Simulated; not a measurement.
# Monolayer HfO2 (1T type, a generated structure) with one O vacancy in a 3 × 3 cell: simulated STM, part 2 of 3

Aim: relax monolayer HfO2 (1T type, a generated structure) with one O vacancy in a 3 × 3 cell, then simulate its STM images at several biases.

DFT PBE+D3(BJ), scalar-relativistic, plane waves, PAW. The steps go on from the part before.

**4. Relaxing the atoms**

input.yaml

```yaml
crystal:
  lattice:
    - [9.7274823855, 0.0, 0.0]
    - [-4.8637411928, 8.4242468607, 0.0]
    - [0.0, 0.0, 18.9466416005]
  atoms:
    - { symbol: Hf, position: [0.0, 0.0, 0.5000007639] }
    - { symbol: Hf, position: [0.0, 0.3333333333, 0.5000007639] }
    - { symbol: Hf, position: [0.0, 0.6666666667, 0.5000007639] }
    - { symbol: Hf, position: [0.3333333333, 0.0, 0.5000007639], spin: 0.5 }
    - { symbol: Hf, position: [0.3333333333, 0.3333333333, 0.5000007639], spin: 0.5 }
    - { symbol: Hf, position: [0.3333333333, 0.6666666667, 0.5000007639] }
    - { symbol: Hf, position: [0.6666666667, 0.0, 0.5000007639] }
    - { symbol: Hf, position: [0.6666666667, 0.3333333333, 0.5000007639], spin: 0.5 }
    - { symbol: Hf, position: [0.6666666667, 0.6666666667, 0.5000007639] }
    - { symbol: O, position: [0.1111111111, 0.2222222222, 0.5513716795] }
    - { symbol: O, position: [0.1111111111, 0.5555555556, 0.5513716795] }
    - { symbol: O, position: [0.1111111111, 0.8888888889, 0.5513716795] }
    - { symbol: O, position: [0.4444444444, 0.5555555556, 0.5513716795] }
    - { symbol: O, position: [0.4444444444, 0.8888888889, 0.5513716795] }
    - { symbol: O, position: [0.7777777778, 0.2222222222, 0.5513716795] }
    - { symbol: O, position: [0.7777777778, 0.5555555556, 0.5513716795] }
    - { symbol: O, position: [0.7777777778, 0.8888888889, 0.5513716795] }
    - { symbol: O, position: [0.2222222222, 0.1111111111, 0.4486283205] }
    - { symbol: O, position: [0.2222222222, 0.4444444444, 0.4486283205] }
    - { symbol: O, position: [0.2222222222, 0.7777777778, 0.4486283205] }
    - { symbol: O, position: [0.5555555556, 0.1111111111, 0.4486283205] }
    - { symbol: O, position: [0.5555555556, 0.4444444444, 0.4486283205] }
    - { symbol: O, position: [0.5555555556, 0.7777777778, 0.4486283205] }
    - { symbol: O, position: [0.8888888889, 0.1111111111, 0.4486283205] }
    - { symbol: O, position: [0.8888888889, 0.4444444444, 0.4486283205] }
    - { symbol: O, position: [0.8888888889, 0.7777777778, 0.4486283205] }
basis:
  ecutwfc: 420.0
  fft_grid_basis: typed
kpoints:
  mp_grid: { grid: [3, 3, 1] }
hamiltonian:
  xc: pbe
  dispersion: d3bj
  pseudopotentials: { kind: paw }
scf:
  occupations: { method: gaussian, width: 0.05 }
output:
  forces: true
  eigenvalues: true
  populations: true
efield:
  axis: 3
  dipole_correction: true
  ramp_width: 0.04
magnetization:
  spin_polarized: true
relax:
  adjacent_minimum: "off"
  f_tol: 0.04
  max_steps: 40
```

Launch:

```console
$ dft run input.yaml --threads 4 --pin off --max-ram 8847MiB --backend cpu --events-out ev --progress --plain --runs-dir out
```

Standard output:

```text
Warning: RAYON_NUM_THREADS=4 ignored (pool sized by the plan → 4); use --threads N
Engine: dft, x86_64-unknown-linux-gnu
Pseudopotentials: kind: paw
Pseudopotential: Hf, paw, valence charge 26, recommended cutoff 420 eV (normal), Hf.paw
Pseudopotential: O, paw, valence charge 6, recommended cutoff 420 eV (normal), O.paw
Functional definition: PBE
  parameter kappa = 0.804
  parameter beta = 0.06672455060314922
  exchange = pbe_x(kappa = kappa, mu = beta*pi^2/3)
  correlation = pbe_c(beta = beta)
Crystal: 26 atoms, lattice volume = 1552.615 Å³
Basis set: ecut = 420 eV, 30411 PW (Γ), exchange–correlation on 144×144×256 points (8 copies of the dense FFT grid, shifted against one another)
Bands: 203, of which v1, the nominal top of the filled ones, is band 168 counted from 1 (167 counted from 0)
Symmetry: 6 space group operations
k-points: 3 of 9 (time reversal used)
Non-local potential: Hf, projectors of the file, l = 0: 3, l = 1: 2, l = 2: 2, l = 3: 3
Non-local potential: O, projectors of the file, l = 0: 2, l = 1: 2, l = 2: 1
PAW form: soft (Blöchl's): semilocal exchange-correlation on the pseudo side does not see the compensation charge
PAW one-centre angular grid: Hf, 590 points (default); XC on 64 Gauss nodes
PAW one-centre angular grid: O, 110 points (default); XC on 64 Gauss nodes
Initial density: superposition of atomic densities (neutral atoms: chi_scale 0, normalization atom)
Starting moments: Σ|m| = 1.5 μB on 3 of 26 sites
Initial wavefunctions: pseudopotential atomic-orbital guess
Functional: x = pbe(κ = 0.804, μ = 0.2195149727645171), c = pbe(β = 0.06672455060314922)
SCF iter   1: F=—  HF=-151214.404301 eV  |F-HF|=—  |Δ(HF+E_count)|=         —  Δρ=4.29e-2 (↑4.29e-2 ↓4.29e-2)  dr2=1.26e2  dr2_m=7.40e-2  M=0.000 μB ∫|m|=0.271 μB  β_m=0.30  ethr=3.10e-3  p=-0.000 e·Å  D=-1.05e-8 V/Å  ΔV_dip=0.00 eV  dr2_dipole=3.05e-2  V_vac-E_F(+/−)=5.69/5.69 eV  ⟨swp⟩=6.8  Hψ=4519  notcnv=0  defer=49
Mixer restart at iter 1: flushing history
efield: sawtooth ramp at fractional position 0.9800 (placed from the atoms, in the widest stretch of the axis that holds none; the zero of the levels goes with the place), width 0.0400; the density the first Hamiltonian is built on has a dipole p = -0.000 e·Å; the dipole correction subtracts the counter field D = -1.05e-8 V/Å, which shifts the + side's vacuum level by +0.00 eV against the − side's; the planar-averaged density in the ramp window peaks in size at 1.5e-7 e/Å³
preconditioner: auto → Resta (q_TF=auto, 2.114 Å⁻¹)  ε∞=1.9  [insulator: Δε(μ)=0.897 eV  Ē_g=17.700 eV  σ=0.050 eV  W_gap=1.00  n_scr=258 (ndim 8)  ℏωp=16.8 eV  f_vac=0.733  D(μ)=0.00/eV (n_scr^D=0)  ε∞_Penn≈1.9  vacuum switching on, ρ_ref=2.3e-2 e/Å³]
spin=Collinear: Resta preconditioning applied to the charge; magnetization (m = ρ↑ − ρ↓) channel mixes plain (no charge-response kernel on spin).
SCF iter   2: F=—  HF=-151182.660874 eV  |F-HF|=—  |Δ(HF+E_count)|=    3.17e1  Δρ=1.24e-2 (↑1.24e-2 ↓1.21e-2)  dr2=1.02e1  dr2_m=3.53e-2  M=0.000 μB ∫|m|=0.279 μB  β_m=0.30  ethr=3.10e-3  p=0.118 e·Å  D=1.38e-2 V/Å  ΔV_dip=-0.26 eV  dr2_dipole=4.77e-3  V_vac-E_F(+/−)=5.13/5.39 eV  ⟨swp⟩=3.0  Hψ=2714  notcnv=0  defer=174  κ⁻¹=1.0e0(r=1)
SCF iter   3: F=—  HF=-151180.420771 eV  |F-HF|=—  |Δ(HF+E_count)|=    2.24e0  Δρ=8.51e-3 (↑8.51e-3 ↓8.37e-3)  dr2=2.50e0  dr2_m=1.47e-2  M=0.000 μB ∫|m|=0.221 μB  β_m=0.30  ethr=3.04e-3  p=0.057 e·Å  D=6.62e-3 V/Å  ΔV_dip=-0.13 eV  dr2_dipole=7.73e-4  V_vac-E_F(+/−)=4.76/4.89 eV  ⟨swp⟩=2.0  Hψ=1642  notcnv=0  defer=174  κ⁻¹=8.7e-3(r=2)
SCF iter   4: F=—  HF=-151180.055442 eV  |F-HF|=—  |Δ(HF+E_count)|=   3.65e-1  Δρ=1.88e-3 (↑1.88e-3 ↓1.88e-3)  dr2=1.45e-1  dr2_m=1.39e-3  M=0.000 μB ∫|m|=0.096 μB  β_m=0.30  ethr=7.43e-4  p=-0.001 e·Å  D=-6.79e-5 V/Å  ΔV_dip=0.00 eV  dr2_dipole=2.77e-4  V_vac-E_F(+/−)=4.24/4.24 eV  ⟨swp⟩=2.3  Hψ=2269  notcnv=0  defer=174
density mixer auto → msr1: gapped (density of states about μ 0.10 of a free-electron gas's, 258 screened modes)
SCF iter   5: F=—  HF=-151180.073872 eV  |F-HF|=—  |Δ(HF+E_count)|=         —  Δρ=9.09e-4 (↑8.42e-4 ↓9.09e-4)  dr2=3.10e-2  dr2_m=5.22e-4  M=0.000 μB ∫|m|=0.048 μB  β_m=0.30  ethr=4.31e-5  p=-0.024 e·Å  D=-2.83e-3 V/Å  ΔV_dip=0.05 eV  dr2_dipole=1.31e-4  V_vac-E_F(+/−)=4.15/4.10 eV  ⟨swp⟩=2.0  Hψ=2138  notcnv=0  defer=174
SCF iter   6: F=—  HF=-151180.077795 eV  |F-HF|=—  |Δ(HF+E_count)|=   3.92e-3  Δρ=4.99e-4 (↑4.99e-4 ↓4.87e-4)  dr2=1.03e-2  dr2_m=2.74e-4  M=0.000 μB ∫|m|=0.035 μB  β_m=0.51  ethr=9.21e-6  p=-0.019 e·Å  D=-2.25e-3 V/Å  ΔV_dip=0.04 eV  dr2_dipole=2.29e-6  V_vac-E_F(+/−)=4.13/4.09 eV  ⟨swp⟩=2.3  Hψ=1839  notcnv=0  defer=174
SCF iter   7: F=—  HF=-151180.079431 eV  |F-HF|=—  |Δ(HF+E_count)|=   1.64e-3  Δρ=1.10e-4 (↑1.10e-4 ↓1.06e-4)  dr2=3.41e-4  dr2_m=4.10e-5  M=0.000 μB ∫|m|=0.015 μB  β_m=0.49  ethr=3.07e-6  p=-0.019 e·Å  D=-2.20e-3 V/Å  ΔV_dip=0.04 eV  dr2_dipole=6.40e-7  V_vac-E_F(+/−)=4.12/4.08 eV  ⟨swp⟩=2.0  Hψ=2160  notcnv=0  defer=174
SCF iter   8: F=—  HF=-151180.079530 eV  |F-HF|=—  |Δ(HF+E_count)|=   9.81e-5  Δρ=5.57e-5 (↑5.57e-5 ↓5.43e-5)  dr2=6.72e-5  dr2_m=1.38e-5  M=0.000 μB ∫|m|=0.010 μB  β_m=0.55  ethr=1.01e-7  p=-0.019 e·Å  D=-2.23e-3 V/Å  ΔV_dip=0.04 eV  dr2_dipole=7.84e-7  V_vac-E_F(+/−)=4.12/4.07 eV  ⟨swp⟩=2.8  Hψ=2803  notcnv=0  defer=174
iter 9 did not close the SCF: its close was put off for a magnetic moment that had not settled (scf_convergence_deferred on its scf_iter line)
SCF iter   9: F=-151180.079593 eV  HF=-151180.079592 eV  |F-HF|=1.11e-6  |Δ(HF+E_count)|=   6.26e-5  Δρ=3.05e-5 (↑2.80e-5 ↓3.05e-5)  dr2=2.13e-5  dr2_m=4.31e-6  M=0.000 μB ∫|m|=0.006 μB  β_m=0.65  ethr=1.19e-8  p=-0.018 e·Å  D=-2.12e-3 V/Å  ΔV_dip=0.04 eV  dr2_dipole=3.28e-7  V_vac-E_F(+/−)=4.11/4.07 eV  ⟨swp⟩=17.5  Hψ=7496  notcnv=0
iter 10 did not close the SCF: its close was put off for a magnetic moment that had not settled (scf_convergence_deferred on its scf_iter line)
SCF iter  10: F=-151180.079596 eV  HF=-151180.079611 eV  |F-HF|=1.53e-5  |Δ(HF+E_count)|=   1.88e-5  Δρ=1.81e-5 (↑1.81e-5 ↓1.41e-5)  dr2=1.66e-5  dr2_m=4.95e-7  M=0.000 μB ∫|m|=0.003 μB  β_m=0.54  ethr=6.34e-9  p=-0.018 e·Å  D=-2.11e-3 V/Å  ΔV_dip=0.04 eV  dr2_dipole=4.17e-7  V_vac-E_F(+/−)=4.11/4.07 eV  ⟨swp⟩=5.3  Hψ=4971  notcnv=0
iter 11 did not close the SCF: its close was put off for a magnetic moment that had not settled (scf_convergence_deferred on its scf_iter line)
SCF iter  11: F=-151180.079606 eV  HF=-151180.079609 eV  |F-HF|=2.45e-6  |Δ(HF+E_count)|=   2.39e-6  Δρ=7.95e-6 (↑7.95e-6 ↓7.19e-6)  dr2=3.05e-6  dr2_m=2.49e-7  M=0.000 μB ∫|m|=0.002 μB  β_m=0.49  ethr=4.93e-9  p=-0.019 e·Å  D=-2.19e-3 V/Å  ΔV_dip=0.04 eV  dr2_dipole=1.84e-7  V_vac-E_F(+/−)=4.12/4.07 eV  ⟨swp⟩=4.7  Hψ=4155  notcnv=0
SCF iter  12: F=-151180.079609 eV  HF=-151180.079608 eV  |F-HF|=2.52e-7  |Δ(HF+E_count)|=   8.88e-8  Δρ=3.47e-6 (↑2.90e-6 ↓3.47e-6)  dr2=5.81e-8  dr2_m=1.07e-7  M=0.000 μB ∫|m|=0.002 μB  ethr=9.07e-10  p=-0.019 e·Å  D=-2.16e-3 V/Å  ΔV_dip=0.04 eV  dr2_dipole=6.02e-10  V_vac-E_F(+/−)=4.12/4.07 eV  ⟨swp⟩=2.0  Hψ=3757  notcnv=0
WARN: the starting moments were not kept: the SCF closed with an absolute magnetisation of 1.7e-3 μB, where they sum to 1.5 μB in size (3 sites). That is at most 0.1 of that sum. Measured as dr2_m measures the in/out step, that magnetisation stands 1.7e-7 eV from none, at or under the dr2_threshold of 4.0e-5 eV: it is no larger than a step whose dr2_m would equal this threshold. The system may hold no moment; this SCF shows only that its start led to no more than that. To try another start: raise the starting moments (crystal.atoms[].spin, magnetization.per_species, magnetization.initial_magnetization, or on a non-collinear deck that types none of these the spinor_matrix: blocks that start its atoms; where the total moment is fixed, keep their sum and leave initial_magnetization as it is; typed ones take the place of any that the run laid by itself, positive ones on a crystal's lanthanoids without a Hubbard term where scf.initial_density.shell_occupations: [] is typed) or, if the notice of its spin-set hold's release reads "site moments contracting" or "site moments show no strong build", lengthen the hold (scf.mixing.spin_hold: { on: { confirm: 4 } }). Each may lead to a state that holds a moment. A second SCF, from the converged charge density, with the starting moments and any scf.initial_density.shell_occupations laid on it anew, would have followed, and was not run: the deck does not ask for one (magnetization.retry_lost_moments is false, the default). To let it run, set magnetization.retry_lost_moments: true and run the deck again, where that key's refused combinations let it; where memory then withholds it, that run's warning says so.
SCF 1 converged in 12 iterations: F = -151180.079609 eV  dr2 = 5.81e-8
relax step   1: F+E_penalty+E_count = -151180.07960875 eV  Δ(F+E_penalty+E_count) = +0.000e0 eV  max|allowed force component| = 2.320e-1 eV/Å  Δτ_max = 0.0000 Å  (12 SCF iters, dr2 threshold 4.00e-5 eV, accepted)
[... 19 lines left out ...]
relax step   2: F+E_penalty+E_count = -151180.09123980 eV  Δ(F+E_penalty+E_count) = -1.163e-2 eV  max|allowed force component| = 3.964e-1 eV/Å  Δτ_max = 0.0345 Å  (8 SCF iters, dr2 threshold 3.36e-6 eV, accepted)
[... 32 lines left out ...]
relax step   4: F+E_penalty+E_count = -151180.11077458 eV  Δ(F+E_penalty+E_count) = -7.835e-3 eV  max|allowed force component| = 5.482e-2 eV/Å  Δτ_max = 0.0302 Å  (9 SCF iters, accepted)
[... 13 lines left out ...]
relax step   5: F+E_penalty+E_count = -151180.11245625 eV  Δ(F+E_penalty+E_count) = -1.682e-3 eV  max|allowed force component| = 1.421e-2 eV/Å  Δτ_max = 0.0166 Å  (7 SCF iters, accepted)
SCF converged after 7 iterations
Stability not checked: this state was not tested for a lower state beside it, because the mixer in use, unlike msr1, does not test its closes by its own steps (another_mixer; see scf.mixing.algorithm and scf.lower_state_search)
Magnetization: 0.0000 μB (168.0000 up, 168.0000 down)
Absolute magnetization: 0.0000 μB (∫|ρ↑−ρ↓|, with the PAW one-centre terms)
Spin contamination: 0.0000 ħ² per cell (⟨S²⟩ above its minimum at these occupations)
Per-site moments (μB) at R_I (Å): [(4.206188344458696e-8, 0.8680870558722772), (-2.1816648821442275e-8, 0.8691719412711124), (-2.1816649117169674e-8, 0.8691719412711135), (1.554241810910485e-7, 0.8626860535906752), (1.5542418114896458e-7, 0.862686053590675), (-2.1816649098905758e-8, 0.8691719412711124), (4.2061883406472525e-8, 0.8680870558722772), (1.5542418111916075e-7, 0.862686053590675), (4.2061883367668913e-8, 0.868087055872277), (1.1606956358470227e-7, 0.8680870558722772), (2.401256356767369e-8, 0.8694866587999247), (1.1606956359209994e-7, 0.8680870558722772), (1.1606956361846391e-7, 0.868087055872277), (1.1606956367460493e-7, 0.868087055872278), (1.160695635948629e-7, 0.8680870558722772), (1.1606956361088709e-7, 0.8680870558722772), (-1.0767764743979783e-7, 0.8709171744091526), (-4.942010325311364e-8, 0.862686053590675), (-5.669556265552746e-8, 0.8702619451429491), (-5.669556265949406e-8, 0.8702619451429496), (-4.942010328034584e-8, 0.862686053590675), (-4.942010333909265e-8, 0.862686053590675), (-1.4370417846903824e-8, 0.8691719412711124), (-1.4370417820148239e-8, 0.8691719412711124), (-5.669556262271563e-8, 0.8702619451429499), (-1.4370417870477394e-8, 0.8691719412711135)]
Free energy (F): -151180.112456 eV
Harris-Foulkes:  -151180.112456 eV  (|F-HF|=6.21e-8)
Internal energy: -151180.112456 eV  (E = F + TS)
E sigma→0 (E₀):  -151180.112456 eV
Fermi energy:    0.260450 eV
Dipole field:    D = -0.004287 V/Å  (p = -0.036782 e·Å, saw-weighted, corrected)
Work function:   Φ+ = 4.0595 eV   Φ− = 3.9783 eV
Levels:          The Fermi level and band energies are counted from a zero that moves with the ramp; work functions are not
--- Per-component energies (eV) ---
  E_band       = -5821.078444
  E_kinetic    = 6754.207263
  E_local      = -350034.262091  (includes V_loc(G=0)·N_el)
  E_nonlocal   = -10372.330739
  E_hartree    = 169801.384683
  E_xc         = -3948.275934
  E_vxc        = -3987.104916  (∫ρ·V_xc dr)
  E_paw        = -65031.300371  (= ΣΔE_a)
  E_vpaw       = 12215.618572  (= ΣTr[D̂ρ^β])
  E_aug_tail   = 0.041727  (compensation charges beyond the density's cutoff)
  E_efield     = 0.000079  (sawtooth field / dipole correction)
  E_vefield    = -0.027186  (∫n·V_field dr)
  E_ewald      = 101653.191071
  E_disp       = -2.768144  (pairwise vdW)
  E_smearing   = -0.000000  (= −TS)
  E_closure    = -0.000000  (closes the sum)
  Σ components = -151180.112456   (vs F -151180.112456, Δ=0.00e0)
--- Forces (eV/Å), atoms counted from 1 ---
  atom   1  Hf    -0.00341949    -0.00197424     0.00145669
  atom   2  Hf     0.00000000    -0.00355184    -0.00289606
  atom   3  Hf    -0.00307599     0.00177592    -0.00289606
  atom   4  Hf    -0.00000000     0.00156879    -0.00808934
  atom   5  Hf     0.00135861    -0.00078440    -0.00808934
  atom   6  Hf     0.00307599     0.00177592    -0.00289606
  atom   7  Hf     0.00341949    -0.00197424     0.00145669
  atom   8  Hf    -0.00135861    -0.00078440    -0.00808934
  atom   9  Hf    -0.00000000     0.00394848     0.00145669
  atom  10  O      0.00526354     0.00010132    -0.00031046
  atom  11  O      0.00000000    -0.00000000     0.00324426
  atom  12  O      0.00271951     0.00450770    -0.00031046
  atom  13  O      0.00254403    -0.00460902    -0.00031046
  atom  14  O     -0.00271951     0.00450770    -0.00031046
  atom  15  O     -0.00526354     0.00010132    -0.00031046
  atom  16  O     -0.00254403    -0.00460902    -0.00031046
  atom  17  O      0.00000000    -0.00000000     0.00546147
  atom  18  O      0.01230502     0.00710431     0.00034626
  atom  19  O      0.00554656    -0.00320231     0.00305083
  atom  20  O     -0.00000000     0.00640462     0.00305083
  atom  21  O     -0.01230502     0.00710431     0.00034626
  atom  22  O      0.00000000    -0.01420862     0.00034626
  atom  23  O      0.00082402     0.00047575     0.00383116
  atom  24  O      0.00000000    -0.00095149     0.00383116
  atom  25  O     -0.00554656    -0.00320231     0.00305083
  atom  26  O     -0.00082402     0.00047575     0.00383116
  max |Σ_I F_I| component: 5.84e-5 eV/Å
--- Band table (eV; the first three rows and the last of 6) ---
[... 4 lines left out ...]
--- Relaxed structure (5 steps of the walk, 5 accepted, 0 SCFs on fresh bases) ---
  F+E_penalty+E_count = -151180.11245625 eV   max|allowed force component| = 1.421e-2 eV/Å
  atoms:
    - { symbol: Hf, position: [0.00011165354234213436, 5.582677117106524e-5, 0.5031956823677103] }
    - { symbol: Hf, position: [0.000292084366483536, 0.33391750206630016, 0.4984947313925335] }
    - { symbol: Hf, position: [0.000292084366483536, 0.6663745823001832, 0.4984947313925335] }
    - { symbol: Hf, position: [0.33305723949580496, -0.0005521876750567372, 0.4978351195649802] }
    - { symbol: Hf, position: [0.33305723949580496, 0.33360942717086167, 0.4978351195649802] }
    - { symbol: Hf, position: [0.3327491646003664, 0.6663745823001832, 0.4984947313925335] }
    - { symbol: Hf, position: [0.6666108398954956, 5.582677117106526e-5, 0.5031956823677103] }
    - { symbol: Hf, position: [0.6672188543417235, 0.33360942717086167, 0.4978351195649802] }
    - { symbol: Hf, position: [0.6666108398954956, 0.6665550131243245, 0.5031956823677103] }
    - { symbol: O, position: [0.11339438372087239, 0.22538473994587824, 0.5511476594544331] }
    - { symbol: O, position: [0.1111111111111111, 0.5555555555555555, 0.550122672409778] }
    - { symbol: O, position: [0.11339438372087235, 0.888009643774994, 0.5511476594544331] }
    - { symbol: O, position: [0.4412819267207885, 0.5532722829457942, 0.5511476594544331] }
    - { symbol: O, position: [0.44128192672078825, 0.888009643774994, 0.5511476594544331] }
    - { symbol: O, position: [0.7786570228916725, 0.22538473994587827, 0.5511476594544331] }
    - { symbol: O, position: [0.7786570228916725, 0.5532722829457942, 0.5511476594544331] }
    - { symbol: O, position: [0.7777777777777777, 0.8888888888888888, 0.5546265155802195] }
    - { symbol: O, position: [0.22112505452239017, 0.1105625272611951, 0.44937181176998586] }
    - { symbol: O, position: [0.22151851265851008, 0.44514815400815644, 0.44630790826675715] }
    - { symbol: O, position: [0.2215185126585102, 0.7763703586503536, 0.44630790826675715] }
    - { symbol: O, position: [0.5561041394054717, 0.1105625272611951, 0.44937181176998586] }
    - { symbol: O, position: [0.5561041394054715, 0.4455416121442764, 0.44937181176998586] }
    - { symbol: O, position: [0.5583377750547108, 0.7791688875273554, 0.4504614302658338] }
    - { symbol: O, position: [0.8874977791393112, 0.10832889161195583, 0.4504614302658338] }
    - { symbol: O, position: [0.8902963080163129, 0.44514815400815644, 0.44630790826675715] }
    - { symbol: O, position: [0.887497779139311, 0.7791688875273554, 0.4504614302658338] }
--- Löwdin populations: 26 sites ---
  site symbol       q [e]    m [muB]
     0     Hf     24.5485     0.0000
     1     Hf     24.5554    -0.0000
     2     Hf     24.5554    -0.0000
     3     Hf     24.7567    -0.0000
     4     Hf     24.7567    -0.0000
     5     Hf     24.5554    -0.0000
     6     Hf     24.5485     0.0000
     7     Hf     24.7567    -0.0000
     8     Hf     24.5485     0.0000
     9      O      6.6651     0.0000
    10      O      6.6654     0.0000
    11      O      6.6651     0.0000
    12      O      6.6651     0.0000
    13      O      6.6651     0.0000
    14      O      6.6651     0.0000
    15      O      6.6651     0.0000
    16      O      6.6695    -0.0000
    17      O      6.6511    -0.0000
    18      O      6.6794    -0.0000
    19      O      6.6794    -0.0000
    20      O      6.6511    -0.0000
    21      O      6.6511    -0.0000
    22      O      6.6695    -0.0000
    23      O      6.6695    -0.0000
    24      O      6.6794    -0.0000
    25      O      6.6695    -0.0000
  spilling = 0.003252 (of n_electrons = 336.000000)
```

Wall time 6.1 min (4 threads of Intel Xeon Platinum 8488C (Sapphire Rapids), shared host); peak memory 6 GiB.

Step by step:

| step | energy from step 1 (eV/cell) | largest force component (eV/Å) |
| --- | --- | --- |
| 1 | 0.0000 | 0.2320 |
| 2 | -0.0116 | 0.3964 |
| 3 | -0.0233 | 0.1063 |
| 4 | -0.0312 | 0.0548 |
| 5 | -0.0328 | 0.0142 |

Step 1 is the start.

Read from this run: gap on the mesh 1.14 eV; dipole along +c -0.037 e·Å per cell.

(Part 2 of 3 ends here.)
